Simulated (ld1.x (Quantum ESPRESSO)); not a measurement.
# An RRKJ potential for selenium, from input to tests

Task: generate the file, and judge it by its errors in other configurations, its logarithmic derivatives, its ghosts and its cutoff.

The numbers are computed with ld1.x (Quantum ESPRESSO) 7.5 (PBE, scalar-relativistic, spin-unpolarised reference atom).

## 1. The design

Typed settings, in words:

```
element                        : selenium (Se, Z = 34)
type                           : norm-conserving RRKJ (Kleinman–Bylander form)
frozen core                    : [Ne]
valence charge                 : 24
reference configuration        : 3s2 3p6 3d10 4s2 4p4
partial waves                  : 3s (bound): rc 0.75 bohr; 3p (bound): rc 0.85 bohr; 3d (bound): rc 1.05 bohr
occupied shells without a wave : 4p, 4s
local potential                : the d channel
core correction                : not asked for
```

The outer shells as boxes (Hund's rule for the drawing; the calculation is spin-unpolarised):

```
[Ne] core
3s [↑↓]
3p [↑↓][↑↓][↑↓]
3d [↑↓][↑↓][↑↓][↑↓][↑↓]
4s [↑↓]
4p [↑↓][↑ ][↑ ]
```

## 2. Generation

File Se.in:

```
 &input
   title='Se', zed=34., rel=1, dft='PBE', iswitch=3,
   config='[Ar] 3d10 4s2 4p4',
   nld=3, rlderiv=1.15, eminld=-18.0, emaxld=5.0, deld=0.04
 /
 &inputp
   pseudotype=2, tm=.false., lloc=2,
   nlcc=.false.,
   file_pseudopw='Se.UPF', file_wfcaegen='ae.wfc', file_wfcncgen='nc.wfc', file_beta='beta', file_chi='chi'
 /
3
3S  1  0   2.00   0.00  0.75  0.75  0.0
3P  2  1   6.00   0.00  0.85  0.85  0.0
3D  3  2  10.00   0.00  1.05  1.05  0.0
 &test
   configts(1)='3s2 3p6 3d10 4s2 4p4'
 /
```

The run is started by

```console
ld1.x < Se.in > Se.out
```

What the program wrote to Se.out (without the banner and most projector matrices):

```text
     Program LD1 v.7.5
     --------------------------- All-electron run ----------------------------

     Se
     scalar relativistic calculation

     atomic number is 34.00
     dft =PBE   lsd =0 sic =0 latt =0  beta=0.20 tr2=1.0E-14
     Exchange-correlation= PBE
                           (   1   4   3   4   0   0   0)
     mesh =1211 r(mesh) =  99.34906 a.u. xmin = -7.00 dx = 0.01250
     1 Ry =  13.60569312 eV, c = 137.03599908

     n l     nl                  e(Ry)          e(Ha)          e(eV)
     1 0     1S 1( 2.00)      -919.1109      -459.5554    -12505.1404
     2 0     2S 1( 2.00)      -118.1270       -59.0635     -1607.1992
     2 1     2P 1( 6.00)      -103.8987       -51.9494     -1413.6139
     3 0     3S 1( 2.00)       -15.6929        -7.8465      -213.5132
     3 1     3P 1( 6.00)       -11.2438        -5.6219      -152.9802
     3 2     3D 1(10.00)        -3.9046        -1.9523       -53.1252
     4 0     4S 1( 2.00)        -1.2706        -0.6353       -17.2871
     4 1     4P 1( 4.00)        -0.4786        -0.2393        -6.5114

     final scf error:  7.2E-15 reached in  37 iterations

     Etot =   -4859.930912 Ry,   -2429.965456 Ha,  -66122.728588 eV

     Ekin =    4959.210068 Ry,    2479.605034 Ha,   67473.490323 eV
     Encl =  -11716.142983 Ry,   -5858.071491 Ha, -159406.246009 eV
     Eh   =    2072.608841 Ry,    1036.304420 Ha,   28199.279851 eV
     Exc  =    -175.606838 Ry,     -87.803419 Ha,   -2389.252753 eV

     normalization and overlap integrals

     s(1S/1S) =  1.000000  <r> =   0.0441  <r2> =    0.0026  r(max) =   0.0287
     s(2S/2S) =  1.000000  <r> =   0.1959  <r2> =    0.0453  r(max) =   0.1651
     s(2P/2P) =  1.000000  <r> =   0.1711  <r2> =    0.0359  r(max) =   0.1318
     s(3S/3S) =  1.000000  <r> =   0.5740  <r2> =    0.3794  r(max) =   0.5021
     s(3P/3P) =  1.000000  <r> =   0.5896  <r2> =    0.4078  r(max) =   0.5021
     s(3D/3D) =  1.000000  <r> =   0.6306  <r2> =    0.4978  r(max) =   0.4544
     s(4S/4S) =  1.000000  <r> =   1.7954  <r2> =    3.7077  r(max) =   1.5085
     s(4P/4P) =  1.000000  <r> =   2.3024  <r2> =    6.2781  r(max) =   1.8196

     ------------------------ End of All-electron run ------------------------

     --------------------- Generating NC pseudopotential ---------------------

      Generating local pot.: lloc=2, matching radius rcloc =   1.0500

      Wfc   3S  rcut= 0.759  Estimated cut-off energy=      226.75 Ry
      This function has    0 nodes for 0 < r <    0.759

      Wfc   3P  rcut= 0.860  Estimated cut-off energy=      245.93 Ry
      This function has    0 nodes for 0 < r <    0.860

     ------------------- End of pseudopotential generation -------------------

     [... the all-electron block is printed once more ...]


     Computing logarithmic derivative in   1.15305

       Warning: n=1, l=0 expected 0 nodes, found 1
       Setting wfc to zero for this iteration
       (This warning will only be printed once per wavefunction)

     Computing logarithmic derivative in   1.15305
     Computing the partial wave expansion
     R is outside the sphere for l=    0 j= 0.00
     R is outside the sphere for l=    1 j= 0.00
       no projector for channel:   2

     ---------------------- Testing the pseudopotential ----------------------

     Se
     scalar relativistic calculation

     atomic number is 34.00   valence charge is 24.00
     dft =PBE   lsd =0 sic =0 latt =0  beta=0.20 tr2=1.0E-14
     mesh =1211 r(mesh) =  99.34906 xmin = -7.00 dx = 0.01250

     n l     nl             e AE (Ry)        e PS (Ry)    De AE-PS (Ry)
     1 0     3S   1( 2.00)      -15.69293      -15.69291       -0.00002
     2 1     3P   1( 6.00)      -11.24384      -11.24383       -0.00001
     3 2     3D   1(10.00)       -3.90463       -3.90466        0.00003
     2 0     4S   1( 2.00)       -1.27058       -1.21107       -0.05951  !
     3 1     4P   1( 4.00)       -0.47858       -0.42593       -0.05265  !

     eps = 7.9E-15  iter = 25

     Etot =   -4859.930912 Ry,   -2429.965456 Ha,  -66122.728588 eV
     Etotps =  -726.670609 Ry,    -363.335304 Ha,   -9886.857304 eV

     Ekin =     420.369914 Ry,     210.184957 Ha,    5719.424049 eV
     Encl =   -1791.228997 Ry,    -895.614498 Ha,  -24370.912041 eV
     Ehrt =     601.866773 Ry,     300.933387 Ha,    8188.814620 eV
     Ecxc =     -56.559886 Ry,     -28.279943 Ha,    -769.536448 eV
     Epseu=      98.881586 Ry,      49.440793 Ha,    1345.352516 eV

     ---------------------- End of pseudopotential test ----------------------
```

It took 2.5 s on 1 thread, shared host. This counts the later configuration tests of the new file too.

Partial waves on a coarse radial grid (AE all-electron, PS pseudo):

| r (bohr) | 3p AE | 3p PS |
| --- | --- | --- |
| 0.053 | -0.5080 | 0.0422 |
| 0.105 | -0.7578 | 0.1600 |
| 0.158 | -0.5139 | 0.3421 |
| 0.210 | -0.0431 | 0.5587 |
| 0.262 | 0.4488 | 0.7866 |
| 0.315 | 0.8637 | 1.0042 |
| 0.368 | 1.1561 | 1.1846 |
| 0.420 | 1.3270 | 1.3106 |
| 0.473 | 1.4033 | 1.3805 |
| 0.525 | 1.4058 | 1.3928 |
| 0.578 | 1.3572 | 1.3557 |
| 0.630 | 1.2773 | 1.2823 |
| 0.683 | 1.1772 | 1.1830 |
| 0.735 | 1.0704 | 1.0739 |
| 0.788 | 0.9601 | 0.9610 |
| 0.840 | 0.8548 | 0.8548 |
| 0.893 | 0.7535 | 0.7535 |
| 0.945 | 0.6616 | 0.6616 |
| 0.998 | 0.5764 | 0.5764 |
| 1.050 | 0.5013 | 0.5013 |
| 1.102 | 0.4344 | 0.4344 |
| 1.155 | 0.3742 | 0.3742 |
| 1.208 | 0.3214 | 0.3214 |
| 1.260 | 0.2763 | 0.2763 |
| 1.313 | 0.2363 | 0.2363 |
| 1.365 | 0.2023 | 0.2023 |

## 3. Configuration tests

File Se.test.in:

```
 &input
   title='Se', zed=34., rel=1, dft='PBE', iswitch=2,
   config='[Ar] 3d10 4s2 4p4'
 /
 &test
   file_pseudo='Se.UPF', nconf=8,
   configts(1)='3s2 3p6 3d10 4s2 4p4',
   configts(2)='3s2 3p6 3d10 4s2 4p3',
   configts(3)='3s2 3p6 3d10 4s2 4p2',
   configts(4)='3s2 3p6 3d10 4s2 4p1',
   configts(5)='3s2 3p6 3d9 4s2 4p5',
   configts(6)='3s2 3p6 3d10 4s2 4p3.5',
   configts(7)='3s2 3p6 3d10 4s1 4p4',
   configts(8)='3s2 3p6 3d10 4s2 4p0'
 /
```

The run is started by

```console
ld1.x < Se.test.in > Se.test.out
```

Se.test.out, the pseudopotential blocks, each with the warnings that came before it:

```text
     ---------------------- Testing the pseudopotential ----------------------

     Se
     scalar relativistic calculation

     atomic number is 34.00   valence charge is 24.00
     dft =PBE   lsd =0 sic =0 latt =0  beta=0.20 tr2=1.0E-14
     mesh =1211 r(mesh) =  99.34906 xmin = -7.00 dx = 0.01250

     n l     nl             e AE (Ry)        e PS (Ry)    De AE-PS (Ry)
     1 0     3S   1( 2.00)      -15.69293      -15.69291       -0.00002
     2 1     3P   1( 6.00)      -11.24384      -11.24383       -0.00001
     3 2     3D   1(10.00)       -3.90463       -3.90466        0.00003
     2 0     4S   1( 2.00)       -1.27058       -1.21107       -0.05951  !
     3 1     4P   1( 4.00)       -0.47858       -0.42593       -0.05265  !

     eps = 6.5E-15  iter = 40

     Etot =   -4859.930912 Ry,   -2429.965456 Ha,  -66122.728588 eV
     Etotps =  -726.670609 Ry,    -363.335304 Ha,   -9886.857301 eV

     Ekin =     420.369914 Ry,     210.184957 Ha,    5719.424045 eV
     Encl =   -1791.228996 Ry,    -895.614498 Ha,  -24370.912031 eV
     Ehrt =     601.866773 Ry,     300.933387 Ha,    8188.814618 eV
     Ecxc =     -56.559886 Ry,     -28.279943 Ha,    -769.536448 eV
     Epseu=      98.881586 Ry,      49.440793 Ha,    1345.352515 eV

     ---------------------- End of pseudopotential test ----------------------

     ---------------------- Testing the pseudopotential ----------------------

     Se
     [...]
     n l     nl             e AE (Ry)        e PS (Ry)    De AE-PS (Ry)
     1 0     3S   1( 2.00)      -16.46489      -16.42118       -0.04371  !
     2 1     3P   1( 6.00)      -12.01567      -11.97206       -0.04361  !
     3 2     3D   1(10.00)       -4.67522       -4.63228       -0.04294  !
     2 0     4S   1( 2.00)       -1.97407       -1.88339       -0.09068  !
     3 1     4P   1( 3.00)       -1.13236       -1.04640       -0.08596  !

     eps = 5.8E-15  iter = 41

     Etot =   -4859.133820 Ry,   -2429.566910 Ha,  -66111.883602 eV
     Etotps =  -725.942697 Ry,    -362.971348 Ha,   -9876.953557 eV
     dEtot_ae =       0.797092 Ry
     dEtot_ps =       0.727912 Ry,   Delta E=       0.069180 Ry

     [...]
     ---------------------- End of pseudopotential test ----------------------

     Warning: n=1, l=0 expected 0 nodes, found 1
     ---------------------- Testing the pseudopotential ----------------------

     Se
     [...]
     n l     nl             e AE (Ry)        e PS (Ry)    De AE-PS (Ry)
     1 0     3S   1( 2.00)      -17.36497      -17.27539       -0.08959  !
     2 1     3P   1( 6.00)      -12.91542      -12.82604       -0.08938  !
     3 2     3D   1(10.00)       -5.57233       -5.48459       -0.08774  !
     2 0     4S   1( 2.00)       -2.76610       -2.64547       -0.12062  !
     3 1     4P   1( 2.00)       -1.87154       -1.75135       -0.12019  !

     eps = 6.6E-15  iter = 41

     Etot =   -4857.638255 Ry,   -2428.819128 Ha,  -66091.535400 eV
     Etotps =  -724.549823 Ry,    -362.274911 Ha,   -9858.002538 eV
     dEtot_ae =       2.292657 Ry
     dEtot_ps =       2.120786 Ry,   Delta E=       0.171871 Ry

     [...]
     ---------------------- End of pseudopotential test ----------------------

     ---------------------- Testing the pseudopotential ----------------------

     Se
     [...]
     n l     nl             e AE (Ry)        e PS (Ry)    De AE-PS (Ry)
     1 0     3S   1( 2.00)      -18.37133      -18.23204       -0.13929  !
     2 1     3P   1( 6.00)      -13.92114      -13.78222       -0.13892  !
     3 2     3D   1(10.00)       -6.57383       -6.43782       -0.13601  !
     2 0     4S   1( 2.00)       -3.62504       -3.47412       -0.15093  !
     3 1     4P   1( 1.00)       -2.67637       -2.51933       -0.15704  !

     eps = 8.9E-15  iter = 39

     Etot =   -4855.369484 Ry,   -2427.684742 Ha,  -66060.667194 eV
     Etotps =  -722.419033 Ry,    -361.209517 Ha,   -9829.011670 eV
     dEtot_ae =       4.561428 Ry
     dEtot_ps =       4.251575 Ry,   Delta E=       0.309853 Ry

     [...]
     ---------------------- End of pseudopotential test ----------------------

     ---------------------- Testing the pseudopotential ----------------------

     Se
     [...]
     n l     nl             e AE (Ry)        e PS (Ry)    De AE-PS (Ry)
     1 0     3S   1( 2.00)      -16.58063      -16.61624        0.03561  !
     2 1     3P   1( 6.00)      -12.11407      -12.14907        0.03500  !
     3 2     3D   1( 9.00)       -4.75108       -4.76022        0.00913  !
     2 0     4S   1( 2.00)       -1.43513       -1.39444       -0.04069  !
     3 1     4P   1( 5.00)       -0.57288       -0.51060       -0.06229  !

     eps = 7.2E-15  iter = 36

     Etot =   -4856.133039 Ry,   -2428.066519 Ha,  -66071.055886 eV
     Etotps =  -722.807967 Ry,    -361.403983 Ha,   -9834.303381 eV
     dEtot_ae =       3.797874 Ry
     dEtot_ps =       3.862642 Ry,   Delta E=      -0.064768 Ry

     [...]
     ---------------------- End of pseudopotential test ----------------------

     ---------------------- Testing the pseudopotential ----------------------

     Se
     [...]
     n l     nl             e AE (Ry)        e PS (Ry)    De AE-PS (Ry)
     1 0     3S   1( 2.00)      -16.06094      -16.03923       -0.02171  !
     2 1     3P   1( 6.00)      -11.61180      -11.59014       -0.02166  !
     3 2     3D   1(10.00)       -4.27213       -4.25078       -0.02135  !
     2 0     4S   1( 2.00)       -1.60936       -1.53398       -0.07539  !
     3 1     4P   1( 3.50)       -0.79310       -0.72380       -0.06930  !

     eps = 9.1E-15  iter = 40

     Etot =   -4859.614169 Ry,   -2429.807084 Ha,  -66118.419074 eV
     Etotps =  -726.384309 Ry,    -363.192154 Ha,   -9882.961995 eV
     dEtot_ae =       0.316743 Ry
     dEtot_ps =       0.286300 Ry,   Delta E=       0.030444 Ry

     [...]
     ---------------------- End of pseudopotential test ----------------------

     ---------------------- Testing the pseudopotential ----------------------

     Se
     [...]
     n l     nl             e AE (Ry)        e PS (Ry)    De AE-PS (Ry)
     1 0     3S   1( 2.00)      -16.58631      -16.57380       -0.01251  !
     2 1     3P   1( 6.00)      -12.13647      -12.12365       -0.01281  !
     3 2     3D   1(10.00)       -4.79328       -4.77916       -0.01412  !
     2 0     4S   1( 1.00)       -2.03685       -1.95503       -0.08182  !
     3 1     4P   1( 4.00)       -1.18268       -1.09999       -0.08269  !

     eps = 9.8E-15  iter = 37

     Etot =   -4858.285861 Ry,   -2429.142930 Ha,  -66100.346523 eV
     Etotps =  -725.096672 Ry,    -362.548336 Ha,   -9865.442798 eV
     dEtot_ae =       1.645051 Ry
     dEtot_ps =       1.573937 Ry,   Delta E=       0.071114 Ry

     [...]
     ---------------------- End of pseudopotential test ----------------------

     ---------------------- Testing the pseudopotential ----------------------

     Se
     [...]
     n l     nl             e AE (Ry)        e PS (Ry)    De AE-PS (Ry)
     1 0     3S   1( 2.00)      -19.47059      -19.27634       -0.19425  !
     2 1     3P   1( 6.00)      -15.01937      -14.82570       -0.19367  !
     3 2     3D   1(10.00)       -7.66598       -7.47679       -0.18919  !
     2 0     4S   1( 2.00)       -4.53649       -4.35357       -0.18292  !
     3 1     4P   1( 0.00)       -3.53323       -3.33492       -0.19831  !

     eps = 3.6E-15  iter = 36

     Etot =   -4852.269044 Ry,   -2426.134522 Ha,  -66018.483566 eV
     Etotps =  -719.495337 Ry,    -359.747668 Ha,   -9789.232752 eV
     dEtot_ae =       7.661868 Ry
     dEtot_ps =       7.175272 Ry,   Delta E=       0.486596 Ry

     [...]
     ---------------------- End of pseudopotential test ----------------------
```

The tests as a table, with energies relative to 3s2 3p6 3d10 4s2 4p4. A star marks tests that logged a warning.

```tsv
valence configuration	charge	ΔE all-electron (eV)	error AE − PS (meV)
3s2 3p6 3d10 4s2 4p3	+1	10.845	+941
3s2 3p6 3d10 4s2 4p2 *	+2	31.193	+2338
3s2 3p6 3d10 4s2 4p1	+3	62.061	+4216
3s2 3p6 3d9 4s2 4p5	0	51.673	-881
3s2 3p6 3d10 4s2 4p3.5	+0.5	4.310	+414
3s2 3p6 3d10 4s1 4p4	+1	22.382	+968
3s2 3p6 3d10 4s2 4p0	+4	104.245	+6620
```

## 4. Does it scatter like the atom?

Taken from the files of the generation run. The phase is arctan(r·u′/u) with u = r·R, unwrapped, with energies in Ry. A pole is an energy at which the radial function vanishes at the test radius. The pseudo phase is shifted by a multiple of π to meet the all-electron one at the reference energy. Levels narrower than the energy grid can be missing from the poles. The last column is the largest difference on the grid between −1 and +1 Ry.

| channel | radius (bohr) | reference (Ry) | poles AE | poles PS | window around the reference with phases within 0.05 rad (Ry) | largest difference near zero (rad) |
| --- | --- | --- | --- | --- | --- | --- |
| s | 1.15 | -15.69 | -14.98 | -14.97 | below -0.8 | 0.053 |
| p | 1.15 | -11.24 | -10.33 | -10.31 | below -0.6 | 0.078 |
| d | 1.15 | -3.90 | -2.66 | -2.60 | below 2.1 | 0.032 |

Phases (rad) along the scan:

| E (Ry) | p AE | p PS | s AE | s PS |
| --- | --- | --- | --- | --- |
| -18.00 | 1.310 | 1.314 | 1.183 | 1.190 |
| -17.04 | 1.293 | 1.297 | 0.969 | 0.979 |
| -16.08 | 1.269 | 1.274 | -0.805 | -0.800 |
| -15.12 | 1.234 | 1.240 | -1.544 | -1.542 |
| -14.16 | 1.174 | 1.182 | -1.667 | -1.664 |
| -13.20 | 1.038 | 1.049 | -1.720 | -1.716 |
| -12.24 | 0.425 | 0.447 | -1.754 | -1.749 |
| -11.28 | -1.249 | -1.249 | -1.780 | -1.774 |
| -10.32 | -1.572 | -1.570 | -1.803 | -1.795 |
| -9.36 | -1.674 | -1.669 | -1.825 | -1.816 |
| -8.40 | -1.728 | -1.721 | -1.848 | -1.837 |
| -7.44 | -1.766 | -1.757 | -1.872 | -1.859 |
| -6.48 | -1.797 | -1.786 | -1.900 | -1.883 |
| -5.52 | -1.827 | -1.813 | -1.931 | -1.912 |
| -4.56 | -1.856 | -1.839 | -1.969 | -1.945 |
| -3.60 | -1.888 | -1.866 | -2.015 | -1.986 |
| -2.64 | -1.924 | -1.896 | -2.075 | -2.039 |
| -1.68 | -1.966 | -1.930 | -2.152 | -2.109 |
| -0.72 | -2.019 | -1.970 | -2.259 | -2.208 |
| 0.24 | -2.086 | -2.019 | -2.411 | -2.359 |
| 1.20 | -2.175 | -2.082 | -2.634 | -2.606 |
| 2.16 | -2.300 | -2.165 | -2.950 | -3.016 |
| 3.12 | -2.483 | -2.278 | -3.335 | -3.565 |
| 4.08 | -2.752 | -2.441 | -3.695 | -4.026 |

## 5. Cutoff and ghost test in a Bessel basis

A separate test, outside the generator: the pseudo-atom's Hamiltonian at the reference potential is diagonalised in spherical Bessel functions j_l(qr) that vanish at 20 bohr, with q² up to the cutoff.

All-electron valence levels (Ry): 3s -15.6929, 4s -1.2706, 3p -11.2438, 4p -0.4786, 3d -3.9046. The lowest levels of each channel (Ry) by cutoff; the last column sums, over occupied levels, occupation times the distance from the level at 400 Ry. A positive value at high cutoff is not a bound level.

| cutoff (Ry) | s #1 | s #2 | p #1 | p #2 | d #1 | f #1 | Σ f·Δε (mRy) |
| --- | --- | --- | --- | --- | --- | --- | --- |
| 8 | -10.3453 | -0.5490 | -2.0821 | -0.0079 | 0.0648 | 0.1158 | 108353.4 |
| 25 | -14.7475 | -1.1203 | -6.5490 | -0.1813 | 0.0572 | 0.1158 | 70836.3 |
| 50 | -15.0170 | -1.2065 | -10.0777 | -0.3564 | -0.1924 | 0.1158 | 45756.2 |
| 100 | -15.4170 | -1.2098 | -11.2172 | -0.4179 | -2.4298 | 0.1158 | 15492.7 |
| 180 | -15.6880 | -1.2108 | -11.2437 | -0.4257 | -3.8564 | 0.1158 | 492.0 |
| 260 | -15.6920 | -1.2108 | -11.2438 | -0.4259 | -3.9038 | 0.1158 | 8.1 |
| 400 | -15.6929 | -1.2109 | -11.2439 | -0.4259 | -3.9044 | 0.1158 | 0.0 |

The sum stays within 10 mRy from 260 Ry and within 1 mRy only somewhere over 300 Ry. The sum leaves out empty levels, which can need more. Ghost test: no level below the all-electron spectrum of its channel (s, p, d, f tested).

## 6. Summary of results

| quantity | value |
| --- | --- |
| cutoffs for 10 and 1 mRy, occupied levels | 260 Ry and over 300 Ry |
| bound ghosts | none found |
| largest miss of a reference level | 810 meV (4s) |
| largest test error (AE − PS) | +6620 meV, for 3s2 3p6 3d10 4s2 4p0 |
| largest phase difference near zero energy, channels read | 0.078 rad |

What this shows: Already in the reference configuration the 4s level is off by 810 meV; it has no partial wave or projector of its own. By total energies transferability is poor: the largest error is 6620 meV on 104.2 eV, for 3s2 3p6 3d10 4s2 4p0. That test lies far up in energy; among those under 40 eV, nearer to bonding, the largest error is 2338 meV. It counts as very hard, with 260 Ry needed at the looser tolerance. The tighter tolerance needs over 300 Ry, and converged work needs a cutoff nearer that. It is free of bound ghosts as far as tested. Of the channels read, p scatters worst near zero energy, by up to 0.08 rad. All of this concerns the isolated atom, not yet a solid.
